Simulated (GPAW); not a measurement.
# GaF (F-43m) in GPAW: settings compared

Aim: see how the results for GaF move with the level of theory and the settings. Levels: revPBE, revPBE+D3, revPBE+D3(BJ), revPBE+D3(op). Tasks: relaxation of cell and atoms.

All numbers are computed with GPAW 26.7.0; they aren't measurements. Logs are shortened: lines on timing, memory, paths and dates and some standing lists are left out, and cuts for length are marked. The log counts tension as positive stress, the text compression.

### 1 The structure

Symmetry: F-43m, No. 216, cubic system. Conventional cell: a = 5.692 Å, b = 5.692 Å, c = 5.692 Å, α = 90.00°, β = 90.00°, γ = 90.00°. Around Ga (site symmetry -43m) lie 4 F at 2.46 Å. F (site symmetry -43m) is surrounded by 4 Ga at 2.46 Å.

The cell was built by a generator and needn't be a form met in nature.

### 2 Relaxation of cell and atoms, revPBE

Input file run.py:

```python
from ase.filters import FrechetCellFilter
from ase.io import read, write
from ase.optimize import BFGS
from gpaw import GPAW, PW

atoms = read('POSCAR')

calc = GPAW(mode=PW(800),
            xc='revPBE',
            kpts={'size': (8, 8, 8), 'gamma': True},
            occupations={'name': 'fermi-dirac', 'width': 0.05},
            nbands=13,
            convergence={'density': 1e-05, 'forces': 0.0001},
            maxiter=150,
            txt='gpaw.txt')
atoms.calc = calc
opt = BFGS(FrechetCellFilter(atoms), trajectory='relax.traj', logfile='-')
done = opt.run(fmax=0.02, steps=60)
calc.write('gs.gpw')
write('result.traj', atoms)
print('Converged:', done)
print('Cell:', atoms.cell.cellpar().round(4))
print('Volume:', round(atoms.get_volume(), 4))
print(atoms.get_scaled_positions().round(5))
```

Input file POSCAR:

```
GaF
1.0
    0.0000000000      2.8462400000      2.8462400000
    2.8462400000      0.0000000000      2.8462400000
    2.8462400000      2.8462400000      0.0000000000
Ga F
1 1
Direct
    0.2500000000      0.2500000000      0.2500000000
    0.0000000000      0.0000000000      0.0000000000
```

Potentials or basis: the program's PAW data sets (release 1.2.1) made for this functional, pw.

On the command line:

```sh
OMP_NUM_THREADS=1 python run.py
```

gpaw.txt:

```text
__  _  _
 | _ |_)|_||  |
 |__||  | ||/\| - 26.7.0

Input parameters:
  mode=PW(ecut=800.0),
  convergence={'density': 1e-05, 'forces': 0.0001},
  kpts=MonkhorstPack(size=(8, 8, 8), gamma=True),
  maxiter=150,
  nbands=13,
  occupations=Occupations(name='fermi-dirac', width=0.05),
  xc=XC(name='revPBE')

Diagonalizing LCAO Hamiltonian
Converting LCAO to pw mode

           Ga

       F

Atoms  # Å, Bohr magnetons
|   | symbol |        x |        y |        z |    initial magnetic moments |
|---|--------|----------|----------|----------|-----------------------------|
| 0 |     Ga | 1.423120 | 1.423120 | 1.423120 | ( 0.0000,  0.0000,  0.0000) |
| 1 |      F | 0.000000 | 0.000000 | 0.000000 | ( 0.0000,  0.0000,  0.0000) |

Unit cell  # Å
| periodic |        x |        y |        z |  lengths |    angles |
|----------|----------|----------|----------|----------|-----------|
|      yes | 0.000000 | 2.846240 | 2.846240 | 4.025191 | 60.000000 |
|      yes | 2.846240 | 0.000000 | 2.846240 | 4.025191 | 60.000000 |
|      yes | 2.846240 | 2.846240 | 0.000000 | 4.025191 | 60.000000 |

Number of symmetries: 24
Symmetry operations  # r_c * U_cc + t_c -> r_c
|    | kind |            matrix            |
|----|------|------------------------------|
|  0 |  E   |  1, 0, 0,  0, 1, 0,  0, 0, 1 |
|  1 |  σ   |  1, 0, 0,  0, 0, 1,  0, 1, 0 |
|  2 |  σ   |  1, 0,-1,  0, 1,-1,  0, 0,-1 |
|  3 |  C3  |  1, 0,-1,  0, 0,-1,  0, 1,-1 |
|  4 |  C3  |  1,-1, 0,  0,-1, 1,  0,-1, 0 |
|  5 |  σ   |  1,-1, 0,  0,-1, 0,  0,-1, 1 |
|  6 |  σ   |  0, 1, 0,  1, 0, 0,  0, 0, 1 |
|  7 |  C3  |  0, 1, 0,  0, 0, 1,  1, 0, 0 |
|  8 |  C2  |  0, 1,-1,  1, 0,-1,  0, 0,-1 |
|  9 |  S4  |  0, 1,-1,  0, 0,-1,  1, 0,-1 |
| 10 |  C3  |  0, 0, 1,  1, 0, 0,  0, 1, 0 |
| 11 |  σ   |  0, 0, 1,  0, 1, 0,  1, 0, 0 |
| 12 |  S4  |  0, 0,-1,  1, 0,-1,  0, 1,-1 |
| 13 |  C3  |  0, 0,-1,  0, 1,-1,  1, 0,-1 |
| 14 |  S4  |  0,-1, 1,  1,-1, 0,  0,-1, 0 |
| 15 |  C2  |  0,-1, 1,  0,-1, 0,  1,-1, 0 |
| 16 |  C3  |  0,-1, 0,  1,-1, 0,  0,-1, 1 |
| 17 |  S4  |  0,-1, 0,  0,-1, 1,  1,-1, 0 |
| 18 |  S4  | -1, 1, 0, -1, 0, 1, -1, 0, 0 |
| 19 |  C3  | -1, 1, 0, -1, 0, 0, -1, 0, 1 |
| 20 |  C3  | -1, 0, 1, -1, 1, 0, -1, 0, 0 |
| 21 |  S4  | -1, 0, 1, -1, 0, 0, -1, 1, 0 |
[... 135 lines left out ...]
SCF iterations
|iter     | |      energy | eigst |  dens |force |
|---------|-|-------------|-------|-------|------|
|iter:   1| |   -8.027432 | -0.70 |       |      |
|iter:   2| |   -7.762949 | -2.07 | -0.91 |      |
|iter:   3| |   -7.094907 | -0.58 | -0.96 |      |
|iter:   4| |   -7.083290 | -2.37 | -1.39 |      |
|iter:   5| |   -7.083394 | -3.04 | -1.63 |      |
|iter:   6| |   -7.083384c| -4.77 | -2.44 |      |
|iter:   7| |   -7.083515c| -4.82 | -2.80 |      |
|iter:   8| |   -7.083516c| -6.33 | -3.56 |      |
|iter:   9| |   -7.083517c| -7.38 | -4.23 |      |
|iter:  10| |   -7.083517c| -7.57c| -4.82 |      |
|iter:  11| |   -7.083517c| -8.38c| -5.48c|      |
|iter:  12| |   -7.083517c| -9.52c| -6.31c|-16.01c|

Converged in 12 steps
Energy contributions relative to reference atoms: (reference = -55604.770493)

Energy contributions:
  Kinetic:           9.630567
  Coulomb:         -10.176075
  Zero:              0.095976
  External:          0.000000
  Xc:               -6.633985
  Entropy:          -0.000000
  Spinorbit:         0.000000
  ----------------------------
  Free energy:      -7.083517
  Extrapolated:     -7.083517

dipole moment: (-20.254012, -20.254012, -20.254012)  # |e|*Ang
[... 19 lines left out ...]
Gap: 2.338 eV
Transition (v -> c):
  (s=0, k=16, n=4, [0.50, 0.25, -0.25]) -> (s=0, k=24, n=5, [0.50, 0.50, 0.00])
Direct/indirect transitions are different
Direct gap: 2.349 eV
Transition at: (s=0, k=24, n=4, [0.50, 0.50, 0.00])

Stress tensor  # eV/Ang^3
|         x |         y |         z |
|-----------|-----------|-----------|
| -0.002232 | -0.000000 |  0.000000 |
| -0.000000 | -0.002232 |  0.000000 |
|  0.000000 |  0.000000 | -0.002232 |

Forces  # eV/Ang
|        x |       y |        z |
|----------|---------|----------|
| -0.00000 | 0.00000 | -0.00000 |  # Ga   0
|  0.00000 | 0.00000 |  0.00000 |  # F    1

Interpolating wave functions to new cell

           Ga

       F

Atoms  # Å, Bohr magnetons
|   | symbol |         x |         y |        z |    initial magnetic moments |
|---|--------|-----------|-----------|----------|-----------------------------|
| 0 |     Ga |  1.423643 |  1.423643 | 1.423643 | ( 0.0000,  0.0000,  0.0000) |
| 1 |      F | -0.000000 | -0.000000 | 0.000000 | ( 0.0000,  0.0000,  0.0000) |

Unit cell  # Å
| periodic |        x |         y |         z |  lengths |    angles |
|----------|----------|-----------|-----------|----------|-----------|
|      yes | 0.000000 |  2.847286 |  2.847286 | 4.026671 | 60.000000 |
|      yes | 2.847286 | -0.000000 |  2.847286 | 4.026671 | 60.000000 |
|      yes | 2.847286 |  2.847286 | -0.000000 | 4.026671 | 60.000000 |

Number of symmetries: 24
Symmetry operations  # r_c * U_cc + t_c -> r_c
|    | kind |            matrix            |
|----|------|------------------------------|
|  0 |  E   |  1, 0, 0,  0, 1, 0,  0, 0, 1 |
|  1 |  σ   |  1, 0, 0,  0, 0, 1,  0, 1, 0 |
|  2 |  σ   |  1, 0,-1,  0, 1,-1,  0, 0,-1 |
|  3 |  C3  |  1, 0,-1,  0, 0,-1,  0, 1,-1 |
|  4 |  C3  |  1,-1, 0,  0,-1, 1,  0,-1, 0 |
|  5 |  σ   |  1,-1, 0,  0,-1, 0,  0,-1, 1 |
|  6 |  σ   |  0, 1, 0,  1, 0, 0,  0, 0, 1 |
|  7 |  C3  |  0, 1, 0,  0, 0, 1,  1, 0, 0 |
|  8 |  C2  |  0, 1,-1,  1, 0,-1,  0, 0,-1 |
|  9 |  S4  |  0, 1,-1,  0, 0,-1,  1, 0,-1 |
| 10 |  C3  |  0, 0, 1,  1, 0, 0,  0, 1, 0 |
| 11 |  σ   |  0, 0, 1,  0, 1, 0,  1, 0, 0 |
| 12 |  S4  |  0, 0,-1,  1, 0,-1,  0, 1,-1 |
| 13 |  C3  |  0, 0,-1,  0, 1,-1,  1, 0,-1 |
| 14 |  S4  |  0,-1, 1,  1,-1, 0,  0,-1, 0 |
| 15 |  C2  |  0,-1, 1,  0,-1, 0,  1,-1, 0 |
| 16 |  C3  |  0,-1, 0,  1,-1, 0,  0,-1, 1 |
| 17 |  S4  |  0,-1, 0,  0,-1, 1,  1,-1, 0 |
| 18 |  S4  | -1, 1, 0, -1, 0, 1, -1, 0, 0 |
| 19 |  C3  | -1, 1, 0, -1, 0, 0, -1, 0, 1 |
| 20 |  C3  | -1, 0, 1, -1, 1, 0, -1, 0, 0 |
| 21 |  S4  | -1, 0, 1, -1, 0, 0, -1, 1, 0 |
[... 127 lines left out ...]
convergence criteria:
- Maximum integral of absolute [dens]ity change: 1e-05 electrons / valence electron
- Maximum change in the atomic [forces] across last 2 cycles: 0.0001 eV/Ang OR
Maximum error relative to the maximum force is below inf
- Maximum [total energy] change in last 3 cyles: 0.0005 eV / valence electron
- Maximum integral of absolute [eigenst]ate change: 4e-08 eV^2 / valence electron
maximum number of iterations: 150

SCF iterations
|iter     | |      energy | eigst |  dens |force |
|---------|-|-------------|-------|-------|------|
|iter:   1| |   -7.083871 | -3.16 |       |      |
|iter:   2| |   -7.083831 | -5.68 | -2.81 |      |
|iter:   3| |   -7.083755c| -4.40 | -2.88 |      |
|iter:   4| |   -7.083758c| -6.84 | -3.62 |      |
|iter:   5| |   -7.083760c| -6.93 | -3.85 |      |
|iter:   6| |   -7.083760c| -7.93c| -4.63 |      |
|iter:   7| |   -7.083760c| -8.07c| -5.01c|      |
|iter:   8| |   -7.083760c| -8.93c| -6.05c|-15.91c|

Converged in 8 steps
Energy contributions relative to reference atoms: (reference = -55604.770493)

Energy contributions:
  Kinetic:           9.595232
  Coulomb:         -10.147296
  Zero:              0.096141
  External:          0.000000
  Xc:               -6.627837
  Entropy:          -0.000000
  Spinorbit:         0.000000
  ----------------------------
  Free energy:      -7.083760
  Extrapolated:     -7.083760

dipole moment: (-20.259697, -20.259697, -20.259697)  # |e|*Ang
[... 19 lines left out ...]
Gap: 2.342 eV
Transition (v -> c):
  (s=0, k=16, n=4, [0.50, 0.25, -0.25]) -> (s=0, k=24, n=5, [0.50, 0.50, 0.00])
Direct/indirect transitions are different
Direct gap: 2.354 eV
Transition at: (s=0, k=24, n=4, [0.50, 0.50, 0.00])

Stress tensor  # eV/Ang^3
|         x |         y |         z |
|-----------|-----------|-----------|
| -0.002054 |  0.000000 | -0.000000 |
|  0.000000 | -0.002054 |  0.000000 |
| -0.000000 |  0.000000 | -0.002054 |

Forces  # eV/Ang
|        x |       y |        z |
|----------|---------|----------|
| -0.00000 | 0.00000 |  0.00000 |  # Ga   0
| -0.00000 | 0.00000 | -0.00000 |  # F    1

Interpolating wave functions to new cell

           Ga

       F

Atoms  # Å, Bohr magnetons
|   | symbol |         x |        y |         z |    initial magnetic moments |
|---|--------|-----------|----------|-----------|-----------------------------|
| 0 |     Ga |  1.429796 | 1.429796 |  1.429796 | ( 0.0000,  0.0000,  0.0000) |
| 1 |      F | -0.000000 | 0.000000 | -0.000000 | ( 0.0000,  0.0000,  0.0000) |

Unit cell  # Å
| periodic |         x |         y |        z |  lengths |    angles |
|----------|-----------|-----------|----------|----------|-----------|
|      yes | -0.000000 |  2.859592 | 2.859592 | 4.044073 | 60.000000 |
|      yes |  2.859592 | -0.000000 | 2.859592 | 4.044073 | 60.000000 |
|      yes |  2.859592 |  2.859592 | 0.000000 | 4.044073 | 60.000000 |

Number of symmetries: 24
Symmetry operations  # r_c * U_cc + t_c -> r_c
|    | kind |            matrix            |
|----|------|------------------------------|
|  0 |  E   |  1, 0, 0,  0, 1, 0,  0, 0, 1 |
|  1 |  σ   |  1, 0, 0,  0, 0, 1,  0, 1, 0 |
|  2 |  σ   |  1, 0,-1,  0, 1,-1,  0, 0,-1 |
|  3 |  C3  |  1, 0,-1,  0, 0,-1,  0, 1,-1 |
|  4 |  C3  |  1,-1, 0,  0,-1, 1,  0,-1, 0 |
|  5 |  σ   |  1,-1, 0,  0,-1, 0,  0,-1, 1 |
|  6 |  σ   |  0, 1, 0,  1, 0, 0,  0, 0, 1 |
|  7 |  C3  |  0, 1, 0,  0, 0, 1,  1, 0, 0 |
|  8 |  C2  |  0, 1,-1,  1, 0,-1,  0, 0,-1 |
|  9 |  S4  |  0, 1,-1,  0, 0,-1,  1, 0,-1 |
| 10 |  C3  |  0, 0, 1,  1, 0, 0,  0, 1, 0 |
| 11 |  σ   |  0, 0, 1,  0, 1, 0,  1, 0, 0 |
| 12 |  S4  |  0, 0,-1,  1, 0,-1,  0, 1,-1 |
| 13 |  C3  |  0, 0,-1,  0, 1,-1,  1, 0,-1 |
| 14 |  S4  |  0,-1, 1,  1,-1, 0,  0,-1, 0 |
| 15 |  C2  |  0,-1, 1,  0,-1, 0,  1,-1, 0 |
| 16 |  C3  |  0,-1, 0,  1,-1, 0,  0,-1, 1 |
| 17 |  S4  |  0,-1, 0,  0,-1, 1,  1,-1, 0 |
| 18 |  S4  | -1, 1, 0, -1, 0, 1, -1, 0, 0 |
| 19 |  C3  | -1, 1, 0, -1, 0, 0, -1, 0, 1 |
| 20 |  C3  | -1, 0, 1, -1, 1, 0, -1, 0, 0 |
| 21 |  S4  | -1, 0, 1, -1, 0, 0, -1, 1, 0 |
[... 183 lines left out ...]
Gap: 2.396 eV
Transition (v -> c):
  (s=0, k=16, n=4, [0.50, 0.25, -0.25]) -> (s=0, k=24, n=5, [0.50, 0.50, 0.00])
Direct/indirect transitions are different
Direct gap: 2.408 eV
Transition at: (s=0, k=24, n=4, [0.50, 0.50, 0.00])

Stress tensor  # eV/Ang^3
|         x |         y |         z |
|-----------|-----------|-----------|
| -0.000013 |  0.000000 |  0.000000 |
|  0.000000 | -0.000013 |  0.000000 |
|  0.000000 |  0.000000 | -0.000013 |

Forces  # eV/Ang
|       x |        y |        z |
|---------|----------|----------|
| 0.00000 | -0.00000 | -0.00000 |  # Ga   0
| 0.00000 | -0.00000 |  0.00000 |  # F    1

# Writing to gs.gpw (mode='')
```

It took 38 s on 1 thread of Arm Neoverse V2, shared host; peak memory 0.2 GiB.

What came out:

```
Free energy                            : -7.0869 eV
Relaxed volume                         : 23.38 Å³/atom
Relaxed cell                           : a = 4.044 Å, b = 4.044 Å, c = 4.044 Å, α = 60.00°, β = 60.00°, γ = 60.00°
Space group after relaxing (to 0.05 Å) : F-43m (No. 216)
Energy gained by relaxing              : 1.7 meV/atom
Ionic steps                            : 3
Pressure after relaxing                : 0.0 GPa
Band gap on the k mesh                 : 2.40 eV, indirect (least direct gap 2.41 eV)
```

The path:
| step | energy change (eV) | largest force (eV/Å) | pressure (GPa) | volume (Å³) |
| --- | --- | --- | --- | --- |
| 1 | 0.0000 | 0.0000 | 0.36 | 46.12 |
| 2 | -0.0002 | 0.0000 | 0.33 | 46.17 |
| 3 | -0.0034 | 0.0000 | 0.00 | 46.77 |

Final structure:
```
Ga F
1.0
     0.00000    2.85959    2.85959
     2.85959    0.00000    2.85959
     2.85959    2.85959    0.00000
Ga F
1 1
Direct
  0.25000 0.25000 0.25000
  0.00000 0.00000 0.00000
```

Levels at points of the mesh, in eV from the valence-band top:
```
           k point  band 3  band 4  band 5  band 6  band 7  band 8
(0.00, 0.00, 0.00)   -3.17   -3.17   -3.17    6.52    6.52    6.52
(0.50, 0.50, 0.00)   -3.55   -3.55   -0.01    2.40    6.13    6.13
(0.50, 0.50, 0.50)   -3.30   -3.30   -1.00    2.91    6.45    6.45
```

Caveat: the data sets keep Ga 3d, Li 1s and Be 1s frozen, and some such compounds lay over 1.5 % in volume off other programs; the real-space grid changes only in steps as the cell moves.

### 3 Relaxation of cell and atoms, revPBE+D3

Changes to run.py since step 2:

```diff
@@ -1 +1,2 @@
+from ase.calculators.mixing import SumCalculator
 from ase.filters import FrechetCellFilter
@@ -3,2 +4,3 @@
 from ase.optimize import BFGS
+from dftd3.ase import DFTD3
 from gpaw import GPAW, PW
@@ -15,3 +17,3 @@
             txt='gpaw.txt')
-atoms.calc = calc
+atoms.calc = SumCalculator([calc, DFTD3(method='revpbe', damping='d3zero')])
 opt = BFGS(FrechetCellFilter(atoms), trajectory='relax.traj', logfile='-')
```

POSCAR is that of step 2.

Potentials or basis: the program's PAW data sets (release 1.2.1) made for this functional, pw.

On the command line:

```sh
OMP_NUM_THREADS=1 python run.py
```

Wall time 1.8 min (1 thread of Arm Neoverse V2, shared host); peak memory 0.25 GiB.

It converged, with:

| Property | Result |
| --- | --- |
| Free energy | -7.5639 eV |
| Relaxed volume | 24.92 Å³/atom |
| Relaxed cell | a = 4.131 Å, b = 4.131 Å, c = 4.131 Å, α = 60.00°, β = 60.00°, γ = 60.00° |
| Space group after relaxing (to 0.05 Å) | F-43m (No. 216) |
| Energy gained by relaxing | 44.1 meV/atom |
| Ionic steps | 8 |
| Pressure after relaxing | 0.0 GPa |
| Band gap on the k mesh | 2.64 eV, indirect (least direct gap 2.66 eV) |
| Dispersion energy per atom | -0.239 eV |

The path:
```
step  energy change (eV)  largest force (eV/Å)  pressure (GPa)  volume (Å³)
   1              0.0000                0.0000            5.98        46.12
   2             -0.0340                0.0000            5.18        46.97
   3             -0.0708                0.0000           -2.03        53.92
   4             -0.0868                0.0000           -1.33        51.66
   5             -0.0669                0.0000            2.93        48.07
   6             -0.0896                0.0000           -0.56        50.46
   7             -0.0890                0.0000           -0.19        50.05
   8             -0.0883                0.0000            0.02        49.85
```

Final structure:
```yaml
crystal:
  lattice:
    - [0.00000, 2.92105, 2.92105]
    - [2.92105, 0.00000, 2.92105]
    - [2.92105, 2.92105, 0.00000]
  atoms:
    - { symbol: Ga, position: [0.25000, 0.25000, 0.25000] }
    - { symbol: F, position: [0.00000, 0.00000, 0.00000] }
```

Levels at points of the mesh, in eV from the valence-band top:
```tsv
k point	band 1	band 2	band 3	band 4	band 5	band 6	band 7	band 8	band 9
(0.00, 0.00, 0.00)	-21.34	-3.62	-2.75	-2.75	-2.75	6.45	6.45	6.45	9.90
(0.50, 0.50, 0.00)	-21.28	-4.53	-3.09	-3.09	-0.02	2.64	6.07	6.07	8.05
(0.50, 0.50, 0.50)	-21.29	-4.56	-2.87	-2.87	-0.91	3.09	6.38	6.38	10.58
```

Caveat: the data sets keep Ga 3d, Li 1s and Be 1s frozen, and some such compounds lay over 1.5 % in volume off other programs; the real-space grid changes only in steps as the cell moves. A k mesh can miss the band edges.

### 4 Relaxation of cell and atoms, revPBE+D3(BJ)

Changes to run.py since step 3:

```diff
@@ -17,3 +17,3 @@
             txt='gpaw.txt')
-atoms.calc = SumCalculator([calc, DFTD3(method='revpbe', damping='d3zero')])
+atoms.calc = SumCalculator([calc, DFTD3(method='revpbe', damping='d3bj')])
 opt = BFGS(FrechetCellFilter(atoms), trajectory='relax.traj', logfile='-')
```

POSCAR is that of step 3.

On the command line:

```sh
OMP_NUM_THREADS=1 python run.py
```

Wall time 80 s (1 thread of Arm Neoverse V2, shared host); peak memory 0.24 GiB.

The run converged. Its results:

```yaml
Free_energy: -7.7886 eV
Relaxed_volume: 24.48 Å³/atom
Relaxed_cell: a = 4.106 Å, b = 4.106 Å, c = 4.106 Å, α = 60.00°, β = 60.00°, γ = 60.00°
Space_group_after_relaxing_to_0.05_Å: F-43m (No. 216)
Energy_gained_by_relaxing: 39.8 meV/atom
Ionic_steps: 6
Pressure_after_relaxing: -0.1 GPa
Band_gap_on_the_k_mesh: 2.57 eV, indirect (least direct gap 2.59 eV)
Dispersion_energy_per_atom: -0.350 eV
```

Step by step:
| step | energy change (eV) | largest force (eV/Å) | pressure (GPa) | volume (Å³) |
| --- | --- | --- | --- | --- |
| 1 | 0.0000 | 0.0000 | 6.93 | 46.12 |
| 2 | -0.0435 | 0.0000 | 5.28 | 47.11 |
| 3 | -0.0687 | 0.0000 | -2.64 | 50.78 |
| 4 | -0.0798 | 0.0000 | -1.06 | 49.46 |
| 5 | -0.0777 | 0.0000 | 0.71 | 48.63 |
| 6 | -0.0797 | 0.0000 | -0.07 | 48.96 |

Final structure:
```cif
data_structure
_symmetry_space_group_name_H-M 'P 1'
_symmetry_Int_Tables_number 1
_cell_length_a 4.1063
_cell_length_b 4.1063
_cell_length_c 4.1063
_cell_angle_alpha 60.000
_cell_angle_beta 60.000
_cell_angle_gamma 60.000
_cell_volume 48.96
loop_
_atom_site_label
_atom_site_type_symbol
_atom_site_fract_x
_atom_site_fract_y
_atom_site_fract_z
_atom_site_occupancy
Ga1 Ga 0.25000 0.25000 0.25000 1
F1 F 0.00000 0.00000 0.00000 1
```

Levels at points of the mesh, in eV from the valence-band top:
```tsv
k point	band 1	band 2	band 3	band 4	band 5	band 6	band 7	band 8	band 9
(0.00, 0.00, 0.00)	-21.46	-3.68	-2.86	-2.86	-2.86	6.47	6.47	6.47	9.96
(0.50, 0.50, 0.00)	-21.40	-4.65	-3.22	-3.22	-0.01	2.57	6.09	6.09	8.01
(0.50, 0.50, 0.50)	-21.42	-4.69	-2.99	-2.99	-0.93	3.04	6.40	6.40	10.60
```

Caveat: the data sets keep Ga 3d, Li 1s and Be 1s frozen, and some such compounds lay over 1.5 % in volume off other programs; the real-space grid changes only in steps as the cell moves.

[end of part 1 of 2]
